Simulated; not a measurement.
# LaSb (rocksalt): Hubbard U from linear response, part 3 of 4

Aim: compute U for the open shells of LaSb (rocksalt) from the response of their occupations, under several protocols, and apply it.

DFT with U by linear response, scalar-relativistic, plane waves, PAW.

### Step 4. LDA, one shot, started from U = 0, 2×2×2 q-mesh, all-electron orthogonalised atomic projectors

Contents of input.yaml:

```yaml
crystal:
  lattice:
    - [0.0, 3.2449990147, 3.2449990147]
    - [3.2449990147, 0.0, 3.2449990147]
    - [3.2449990147, 3.2449990147, 0.0]
  atoms:
    - { symbol: La, position: [0.5, 0.5, 0.5] }
    - { symbol: Sb, position: [0.0, 0.0, 0.0] }
basis:
  ecutwfc: 420
  ecutrho_ratio: 4
kpoints:
  mp_grid: { grid: [6, 6, 6] }
hamiltonian:
  xc: lda
  hubbard:
    sites: [{ species: La, l: f, u_eff: linear-response }]
    lr: { qmesh: [2, 2, 2] }
scf:
  occupations: { method: gaussian, width: 0.05 }
output:
  forces: true
  stress: true
  eigenvalues: true
  populations: true
  hubbard: { sites: [{ species: La, l: f }] }
  dos: { projected: true, de: 0.02 }
  write_density: true
  write_potential: true
  elf: true
  volumetric_format: npy
```

Command:

```bash
> dft run input.yaml --threads 4 --pin off --max-ram 6144MiB --backend cpu --events-out ev --progress --plain --runs-dir out
```

Log:

```text
Warning: output.stress: scf.convergence.dr2_threshold = 1e-7 eV (the SCF's general default) is looser than the 2e-10 eV advised for a printed stress (1e-10 eV for each atom of the cell: 2). What an SCF threshold leaves in a stress goes as its square root, and in the free energy as the threshold itself, and one threshold admits the most on a small cell: of the crystals measured, under no hybrid functional and no lock of the moments, on runs that ended without the residual-converged pass, on stresses that held no estimate of that error, the worst erred by over 100 MPa in a component at 1e-7 eV an atom and by under 5 at 1e-10. Set scf.convergence.dr2_threshold to 2e-10 eV or tighter. The threshold is an SCF's pass mark: one that does not reach it within its budget of iterations ends unconverged, or closes short of it on a stop that the run arms, and scf.convergence.dr2_threshold's page says what that costs each kind of run
Warning: RAYON_NUM_THREADS=4 ignored (pool sized by the plan → 4); use --threads N
La: projections on atomic orbitals take those of the free atom [Kr 4d10] 4f0 5s2 5p6 5d1 6s2, of charge +0.00 (hamiltonian.pseudopotentials.projection_atoms); the dataset's partial waves leave at most 1.9e-5 of an orbital's norm unspanned inside its sphere
Sb: projections on atomic orbitals take those of the free atom [Kr] 4d10 5s2 5p3, of charge +0.00 (hamiltonian.pseudopotentials.projection_atoms); the dataset's partial waves leave at most 3.6e-6 of an orbital's norm unspanned inside its sphere
Engine: dft, x86_64-unknown-linux-gnu
Pseudopotentials: kind: paw
Pseudopotential: La, paw, valence charge 11, recommended cutoff 420 eV (normal), La.paw
Pseudopotential: Sb, paw, valence charge 15, recommended cutoff 420 eV (normal), Sb.paw
Functional definition: SPW92
  exchange = slater_x
  correlation = pw_c
davidson cushion auto → on  (block headroom 4 < Hubbard manifold empty extent 7; pin scf.eigensolver.cushion to override)
LR-U cycle 1: input U_eff = [0.000] eV
Crystal: 2 atoms, lattice volume = 68.340 Å³
Basis set: ecut = 420 eV, 1363 PW (Γ)
Bands: 17, of which v1, the nominal top of the filled ones, is band 13 counted from 1 (12 counted from 0)
Symmetry: 48 space group operations
Space group: Fm-3m (ITA 225), of the structure as read, at distance tolerance 4.1e-5 Å
k-points: 16 of 216
Non-local potential: La, projectors of the file, l = 0: 3, l = 1: 2, l = 2: 2, l = 3: 3
Non-local potential: Sb, projectors of the file, l = 0: 2, l = 1: 2, l = 2: 2, l = 3: 2
PAW form: soft (Blöchl's): semilocal exchange-correlation on the pseudo side does not see the compensation charge
PAW frozen core: La, regenerated for the run's functional, and the local potential with it (the file was generated under x = pbe(κ = 0.804, μ = 0.2195149727645171), c = pbe(β = 0.06672455060314922))
PAW frozen core: Sb, regenerated for the run's functional, and the local potential with it (the file was generated under x = pbe(κ = 0.804, μ = 0.2195149727645171), c = pbe(β = 0.06672455060314922))
PAW one-centre angular grid: La, 590 points (default); XC on 64 Gauss nodes
PAW one-centre angular grid: Sb, 590 points (default); XC on 64 Gauss nodes
Initial density: superposition of atomic densities (chi_scale 0.1, normalization cell, long waves kept (reshape's long-wave potential 0.00 eV rms))
Initial wavefunctions: pseudopotential atomic-orbital guess
Functional: x = slater, c = lda
iter 1 solved again at ethr=4.42e-3 eV; its pass at ethr=1.00e-1 eV (dr2=1.15e0 eV) is discarded
SCF iter   1: F=—  HF=-12414.828234 eV  |F-HF|=—  |Δ(HF+E_count)|=         —  Δρ=3.11e-2  dr2=1.12e0  ethr=4.42e-3  ⟨swp⟩=4.1  Hψ=1560  notcnv=0
preconditioner: auto → Kerker (q_TF=auto, 2.322 Å⁻¹)  [metal: Δε(μ)=0.034 eV  Ē_g=4.128 eV  σ=0.050 eV  W_gap=0.35  n_scr=14 (ndim 8)  ℏωp=12.7 eV  f_vac=0.000  D(μ)=1.73/eV (n_scr^D=14)]
SCF iter   2: F=—  HF=-12414.493968 eV  |F-HF|=—  |Δ(HF+E_count)|=   3.34e-1  Δρ=1.62e-2  dr2=2.73e-1  ethr=4.32e-3  ⟨swp⟩=4.2  Hψ=680  notcnv=0
preconditioner: auto → none  [insulator: Δε(μ)=0.121 eV  Ē_g=10.423 eV  σ=0.050 eV  W_gap=0.91  n_scr=14 (ndim 8)  ℏωp=16.8 eV  f_vac=0.000  D(μ)=0.40/eV (n_scr^D=0)  ε∞_Penn≈3.6]
SCF iter   3: F=—  HF=-12414.464024 eV  |F-HF|=—  |Δ(HF+E_count)|=   2.99e-2  Δρ=4.30e-3  dr2=2.84e-2  ethr=1.05e-3  ⟨swp⟩=5.7  Hψ=964  notcnv=0  defer=2
SCF iter   4: F=—  HF=-12414.458105 eV  |F-HF|=—  |Δ(HF+E_count)|=   5.92e-3  Δρ=1.60e-3  dr2=3.62e-3  ethr=1.09e-4  ⟨swp⟩=5.5  Hψ=900  notcnv=0
SCF iter   5: F=—  HF=-12414.457288 eV  |F-HF|=—  |Δ(HF+E_count)|=   8.17e-4  Δρ=7.34e-4  dr2=7.87e-4  ethr=1.39e-5  ⟨swp⟩=3.6  Hψ=630  notcnv=0  defer=1
iter 6 solved again at ethr=8.70e-8 eV; its pass at ethr=3.03e-6 eV (dr2=2.26e-5 eV) is discarded
SCF iter   6: F=—  HF=-12414.457138 eV  |F-HF|=—  |Δ(HF+E_count)|=   1.50e-4  Δρ=1.45e-4  dr2=2.13e-5  ethr=8.70e-8  ⟨swp⟩=4.1  Hψ=1424  notcnv=0
SCF iter   7: F=—  HF=-12414.457130 eV  |F-HF|=—  |Δ(HF+E_count)|=   8.07e-6  Δρ=5.22e-5  dr2=2.31e-6  ethr=8.18e-8  ⟨swp⟩=3.1  Hψ=610  notcnv=0
SCF iter   8: F=—  HF=-12414.457130 eV  |F-HF|=—  |Δ(HF+E_count)|=   7.26e-7  Δρ=9.81e-6  dr2=1.44e-7  ethr=8.89e-9  ⟨swp⟩=4.2  Hψ=837  notcnv=0
SCF iter   9: F=—  HF=-12414.457130 eV  |F-HF|=—  |Δ(HF+E_count)|=   4.26e-8  Δρ=3.23e-6  dr2=1.84e-8  ethr=5.53e-10  ⟨swp⟩=3.6  Hψ=616  notcnv=0
SCF iter  10: F=—  HF=-12414.457130 eV  |F-HF|=—  |Δ(HF+E_count)|=   3.57e-9  Δρ=8.11e-7  dr2=9.29e-10  ethr=7.09e-11  ⟨swp⟩=4.7  Hψ=662  notcnv=0
SCF iter  11: F=-12414.457130 eV  HF=-12414.457130 eV  |F-HF|=3.64e-12  |Δ(HF+E_count)|=  1.13e-10  Δρ=5.11e-8  dr2=2.28e-12  ethr=3.57e-12  ⟨swp⟩=4.5  Hψ=778  notcnv=0
Converged-ψ floor refinement (derivative, response, wavefunction or occupation consumer): ⟨swp⟩=2.7  Hψ=558  notcnv=0
SCF 1 converged in 11 iterations: F = -12414.457130 eV  dr2 = 2.28e-12
LR-U reference ψ shed before the perturbed-orbit SCFs — 0.01 GiB of wavefunction and exchange-operator storage released
NSCF: frozen V_eff on 16 k-points
NSCF: frozen V_eff on 64 k-points
DFPT response loops at q = (0, 0, -0.5) (fractional): preconditioner auto → Kerker (q_TF=auto, 2.322 Å⁻¹) (partly filled bands, converged f_vac=0.000); β = 1.00, the filter's whole step (`scf.mixing.beta` (0.50) is not read by the response loops under this deck's `scf.mixing.preconditioner`; to damp them name `kerker` or `kerker_dos`, under which they read `scf.mixing.beta`, and type it under 1.00, their step now; both keys bind the ground state too); Broyden in place of MSR1
NSCF: frozen V_eff on 60 k-points
DFPT response loops at q = (0, -0.5, -0.5) (fractional): mixed as the last ones told, above
NSCF: frozen V_eff on 16 k-points
DFPT response loops at q = (0, 0, 0) (fractional): mixed as the last ones told, above
LR-U cycle 1: largest |computed − input| of the U and V asked for = 4.2500 eV
LR-U result after 1 cycle(s), on the 2×2×2 q mesh at shift [0, 0, 0]:
  orbit [0]: n₀ = 0.1744, χ₀ = -0.1114 eV⁻¹, χ = -0.0756 eV⁻¹, U = 4.250 eV (written back: yes)
  q = [0.0000, 0.0000, 0.0000], weight 0.1250: sites [0] shifted on 16 pairs of k-points with 17 bands, 5 passes, the loops' stops and last bands leave some 1.7e-5 eV⁻¹ in χ
  q = [0.0000, 0.0000, -0.5000], weight 0.5000: sites [0] shifted on 32 pairs of k-points with 17 bands, 4 passes, the loops' stops and last bands leave some 2.0e-5 eV⁻¹ in χ
  q = [0.0000, -0.5000, -0.5000], weight 0.3750: sites [0] shifted on 30 pairs of k-points with 17 bands, 5 passes, the loops' stops and last bands leave some 1.9e-5 eV⁻¹ in χ
SCF iter   1: F=—  HF=-12414.532900 eV  |F-HF|=—  |Δ(HF+E_count)|=         —  Δρ=3.03e-2  dr2=8.37e-1  ethr=3.10e-3  ⟨swp⟩=5.4  Hψ=1265  notcnv=0
preconditioner: auto → none  [insulator: Δε(μ)=0.462 eV  Ē_g=5.519 eV  σ=0.050 eV  W_gap=0.60  n_scr=14 (ndim 8)  ℏωp=12.7 eV  f_vac=0.000  D(μ)=1.70/eV (n_scr^D=14)  ε∞_Penn≈6.3]
SCF iter   2: F=—  HF=-12414.252830 eV  |F-HF|=—  |Δ(HF+E_count)|=   2.80e-1  Δρ=1.22e-2  dr2=1.62e-1  ethr=3.10e-3  ⟨swp⟩=3.0  Hψ=718  notcnv=0  defer=1
SCF iter   3: F=—  HF=-12414.215324 eV  |F-HF|=—  |Δ(HF+E_count)|=   3.75e-2  Δρ=5.69e-3  dr2=1.62e-2  ethr=6.25e-4  ⟨swp⟩=4.1  Hψ=496  notcnv=0  defer=1
SCF iter   4: F=—  HF=-12414.214207 eV  |F-HF|=—  |Δ(HF+E_count)|=   1.12e-3  Δρ=1.30e-3  dr2=7.05e-4  ethr=6.24e-5  ⟨swp⟩=2.6  Hψ=565  notcnv=0  defer=1
SCF iter   5: F=—  HF=-12414.214249 eV  |F-HF|=—  |Δ(HF+E_count)|=   4.23e-5  Δρ=1.34e-4  dr2=7.45e-6  ethr=2.71e-6  ⟨swp⟩=2.3  Hψ=503  notcnv=0  defer=1
SCF iter   6: F=—  HF=-12414.214251 eV  |F-HF|=—  |Δ(HF+E_count)|=   1.81e-6  Δρ=1.93e-5  dr2=1.60e-7  ethr=2.86e-8  ⟨swp⟩=2.1  Hψ=410  notcnv=0  defer=1
SCF iter   7: F=-12414.214251 eV  HF=-12414.214251 eV  |F-HF|=9.94e-9  |Δ(HF+E_count)|=   2.79e-8  Δρ=3.63e-6  dr2=1.31e-8  ethr=3.85e-10  ⟨swp⟩=11.2  Hψ=2247  notcnv=0
SCF 2 converged in 7 iterations: F = -12414.214251 eV  dr2 = 1.31e-8
SCF converged after 7 iterations
Free energy (F): -12414.214251 eV
Harris-Foulkes:  -12414.214251 eV  (|F-HF|=9.94e-9)
Internal energy: -12414.212181 eV  (E = F + TS)
E sigma→0 (E₀):  -12414.213216 eV
Entropy (-TS):   -0.002070 eV (-1.035 meV/atom)
Fermi energy:    9.353440 eV
--- Per-component energies (eV) ---
  E_band       = -220.716951
  E_kinetic    = 401.173026
  E_local      = -2071.933599  (includes V_loc(G=0)·N_el)
  E_nonlocal   = 464.499117
  E_hartree    = 897.395837
  E_xc         = -276.872786
  E_vxc        = -245.586601  (∫ρ·V_xc dr)
  E_hubbard    = 0.153291  (on-site DFT+U / exact-exchange correction)
  E_vhub       = 0.152259  (the Hubbard potential's part of the band-sum identity)
  E_paw        = -9670.699199  (= ΣΔE_a)
  E_vpaw       = -563.814822  (= ΣTr[D̂ρ^β])
  E_aug_tail   = -0.000002  (compensation charges beyond the density's cutoff)
  E_ewald      = -2158.809406
  E_core_change = 0.881540  (= ΣΔE_core)
  E_smearing   = -0.002070  (= −TS)
  E_closure    = 0.000000  (closes the sum)
  Σ components = -12414.214251   (vs F -12414.214251, Δ=0.00e0)
--- Forces (eV/Å), atoms counted from 1 ---
  atom   1  La     0.00000000    -0.00000000     0.00000000
  atom   2  Sb    -0.00000000     0.00000000    -0.00000000
  max |Σ_I F_I| component: 1.75e-29 eV/Å
--- Stress (GPa, compression-positive) ---
       -1.990774       0.000000      -0.000000
        0.000000      -1.990774      -0.000000
        0.000000      -0.000000      -1.990774
  P = ⅓ Tr σ = -1.9908 GPa (-19.908 kbar)
--- Band table (eV; the first three rows and the last of 16) ---
  k-point 0: bands = ["-23.4184", "-18.1744", "-18.1744", "-18.1445", "-18.1445", "-18.1445", "-6.9203", "-6.9203", "-6.9203", "0.3658", "9.9324", "9.9324", "9.9324", "10.5757", "10.5757", "10.5757", "11.2987"]
  k-point 1: bands = ["-23.4140", "-18.1749", "-18.1749", "-18.1443", "-18.1440", "-18.1440", "-7.0081", "-6.9216", "-6.9216", "0.6513", "8.4597", "8.9469", "8.9469", "10.9622", "10.9622", "10.9930", "12.4067"]
  k-point 2: bands = ["-23.4052", "-18.1757", "-18.1757", "-18.1439", "-18.1431", "-18.1431", "-7.1735", "-6.9238", "-6.9238", "1.2936", "6.8325", "8.0403", "8.0403", "11.5480", "11.8183", "11.8183", "13.0579"]
  k-point 15: bands = ["-23.3981", "-18.1743", "-18.1680", "-18.1444", "-18.1423", "-18.1413", "-7.1241", "-7.0521", "-7.0248", "1.1442", "7.9029", "7.9669", "8.2093", "10.7865", "12.4440", "12.8030", "13.0599"]
Occupation matrices written to <dir>
--- Löwdin populations: 2 sites ---
  site symbol       q [e]
     0     La     10.7029
     1     Sb     15.2682
  spilling = 0.001112 (of n_electrons = 26.000000)
--- Occupation matrices: 1 shell (run DFT+U table (all-electron-ortho-atomic); ε = 1.31e-4) ---
  La0 f_4F: site group Oh (m-3m)
  La0 f_4F -      Tr n = 0.0363  λ = 0.001 0.004 0.004 0.004 0.008 0.008 0.008  [xyz 1.00 (A2u 1.00) A2u(1.00) | 3× z(x2-y2) 0.33 (T2u 1.00) T2u(1.00) | 3× z3 0.33 (T1u 1.00) T1u(1.00)]
  Tr n, λ and their labels are of the run-group-symmetrised matrices; stabiliser: 96 of 96 elements of G0×{1,Θ} (closed), max defect 3.8e-17 at τ = 2.8e-5
```

It took 4.3 s on 4 threads of Intel Xeon Platinum 8488C (Sapphire Rapids), shared host; peak memory 0.5 GiB.

Read off: volume 34.170 Å³/atom, pressure -1.99 GPa, metallic.

U = χ0⁻¹ − χ⁻¹ is taken from the full response matrices; their on-site elements and the result:

| shell on atoms | occupation in the state that responds | χ0 (1/eV) | χ (1/eV) | U (eV) |
| --- | --- | --- | --- | --- |
| La 1 | 0.17 | -0.111 | -0.0756 | 4.25 |

States per cell in windows of 1 eV (zero at the Fermi level), total and by projection:

| from | to | total | Sb 5p | La 5d |
| --- | --- | --- | --- | --- |
| -7 | -6 | 0.00 | 0.00 | 0.00 |
| -6 | -5 | 0.00 | 0.00 | 0.00 |
| -5 | -4 | 0.00 | 0.00 | 0.00 |
| -4 | -3 | 0.01 | 0.00 | 0.00 |
| -3 | -2 | 1.36 | 0.77 | 0.33 |
| -2 | -1 | 3.16 | 1.89 | 1.08 |
| -1 | 0 | 1.44 | 0.87 | 0.49 |
| 0 | 1 | 0.30 | 0.09 | 0.18 |

Below -7 eV the file holds 2.0 more states, down to its end at -10 eV.

The projection uses the shells of the potentials' files: it has no valence p orbitals on La, so such weight is missing from the shares.

(Part 3 of 4 ends here.)
